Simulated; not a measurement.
# CH5AlGe: ladder of basis sets

How does the energy of CH5AlGe converge with the basis? The task is a ladder of basis sets, for CH5AlGe. SMILES: [CH2]1[AlH][GeH2]1.

Program: an electronic-structure code through its Python package. The levels of theory stand in the script. These are calculated values, not measurements.

## 1. The structure

Bond lengths: C1–Al2 1.940 Å, C1–Ge3 1.853 Å, Al2–Ge3 2.487 Å, C1–H4 1.074 Å, C1–H5 1.131 Å, Al2–H6 1.614 Å, Ge3–H7 1.607 Å, Ge3–H8 1.513 Å. Angles (14 of 15 angles, heavy atoms first): C1–Al2–Ge3 47.5°, Al2–C1–Ge3 81.9°, C1–Ge3–Al2 50.6°, C1–Al2–H6 145.1°, Ge3–Al2–H6 146.1°, Al2–C1–H4 113.6°, Al2–C1–H5 115.6°, Ge3–C1–H4 114.3°, Ge3–C1–H5 117.3°, C1–Ge3–H7 118.3°, C1–Ge3–H8 120.9°, Al2–Ge3–H7 104.1°, Al2–Ge3–H8 106.5°, H4–C1–H5 111.3°.

No structure file is read: the coordinates are typed or built in the script.

## 2. The script

Contents of basis.py:

```python
import dft as az

geometry_ang = [
    ("C", (-0.5893, 0.1994, -0.7548)),
    ("Al", (-0.112, 1.1077, 0.8917)),
    ("Ge", (0.392, -1.1669, 0.0218)),
    ("H", (-1.6392, -0.0064, -0.8437)),
    ("H", (-0.1788, 0.6587, -1.7031)),
    ("H", (0.4899, 2.462, 1.5301)),
    ("H", (1.9869, -1.1663, -0.173)),
    ("H", (-0.2572, -2.1454, 0.9752)),
]
mol = az.Crystal.molecule()
for symbol, xyz in geometry_ang:
    mol = mol.atom(symbol, xyz)

base = mol.calculation().functional("hf")

energies = {}
for basis in ["def2-SVP", "def2-SVPD", "def2-TZVP", "def2-TZVPP"]:
    data = base.basis(gaussian=basis).run(threads=1, pin="off").report
    size = data["n_frozen"] + data["n_occupied"][0] + data["n_virtual"][0]
    energies[basis] = (data["reference_energy_ev"] / 27.211386246, data["free_energy_ev"] / 27.211386246)
    print(f"{basis:14s} {size:4d} orbitals  reference {energies[basis][0]:14.6f} Ha  total {energies[basis][1]:14.6f} Ha")

last = energies["def2-TZVPP"][1]
for basis, (_, total) in energies.items():
    print(f"{basis:14s} lies {27.211386 * (total - last):9.4f} eV above def2-TZVPP")
```

## 3. What the engine is handed

The package turns the script's settings into the engine's input (first run):

```yaml
crystal:
  periodic: [false, false, false]
  atoms:
    - { symbol: C, position_ang: [-0.5893, 0.1994, -0.7548] }
    - { symbol: Al, position_ang: [-0.112, 1.1077, 0.8917] }
    - { symbol: Ge, position_ang: [0.392, -1.1669, 0.0218] }
    - { symbol: H, position_ang: [-1.6392, -0.0064, -0.8437] }
    - { symbol: H, position_ang: [-0.1788, 0.6587, -1.7031] }
    - { symbol: H, position_ang: [0.4899, 2.462, 1.5301] }
    - { symbol: H, position_ang: [1.9869, -1.1663, -0.173] }
    - { symbol: H, position_ang: [-0.2572, -2.1454, 0.9752] }
basis:
  gaussian:
    orbitals: def2-SVP
hamiltonian:
  xc: hf
```

## 4. Running it

Run with:

```console
python basis.py
```

Standard output:

```text
def2-SVP         89 orbitals  reference   -2357.576305 Ha  total   -2357.576305 Ha
def2-SVPD       122 orbitals  reference   -2357.580231 Ha  total   -2357.580231 Ha
def2-TZVP       146 orbitals  reference   -2357.967272 Ha  total   -2357.967272 Ha
def2-TZVPP      191 orbitals  reference   -2357.968773 Ha  total   -2357.968773 Ha
def2-SVP       lies   10.6796 eV above def2-TZVPP
def2-SVPD      lies   10.5728 eV above def2-TZVPP
def2-TZVP      lies    0.0409 eV above def2-TZVPP
def2-TZVPP     lies    0.0000 eV above def2-TZVPP
```

Run time: 9.5 s. Hardware: 1 thread of Arm Neoverse V1, shared host; peak memory 0.39 GiB.

## 5. Inputs of later runs

The engine's inputs for the other runs:

Run 2, against run 1:

```diff
@@ -14 +14 @@
-    orbitals: def2-SVP
+    orbitals: def2-SVPD
```

Run 3, against run 1:

```diff
@@ -14 +14 @@
-    orbitals: def2-SVP
+    orbitals: def2-TZVP
```

Run 4, against run 1:

```diff
@@ -14 +14 @@
-    orbitals: def2-SVP
+    orbitals: def2-TZVPP
```

## 6. Run by run

The 4 runs, in the order started:

```
run       basis  energy (eV)  SCF cycles  CPU time (s)
  1    def2-SVP  -64152.9195          12           1.2
  2   def2-SVPD  -64153.0263          13           1.7
  3   def2-TZVP  -64163.5582          14             2
  4  def2-TZVPP  -64163.5990          15           3.6
```

## 7. Results

| quantity | value |
| --- | --- |
| runs compared | 4 |
| change of the total from set to set | -0.107, -10.532, -0.041 eV |

**Reading.** Against def2-SVP: def2-SVPD -3.9 mHa, def2-TZVP -391.0 mHa and def2-TZVPP -392.5 mHa. The last step alone is -1.50 mHa (these two sets differ little on atoms other than hydrogen). From the first set to the last the time grows from 1.2 to 3.6 s. The drop along the ladder measures the basis error, and is no property of the molecule. The geometry is a force-field or estimated start, not a minimum of this method, and the last set is no limit. Much of the fall in a total is atomic energy, which cancels in bond and reaction energies.
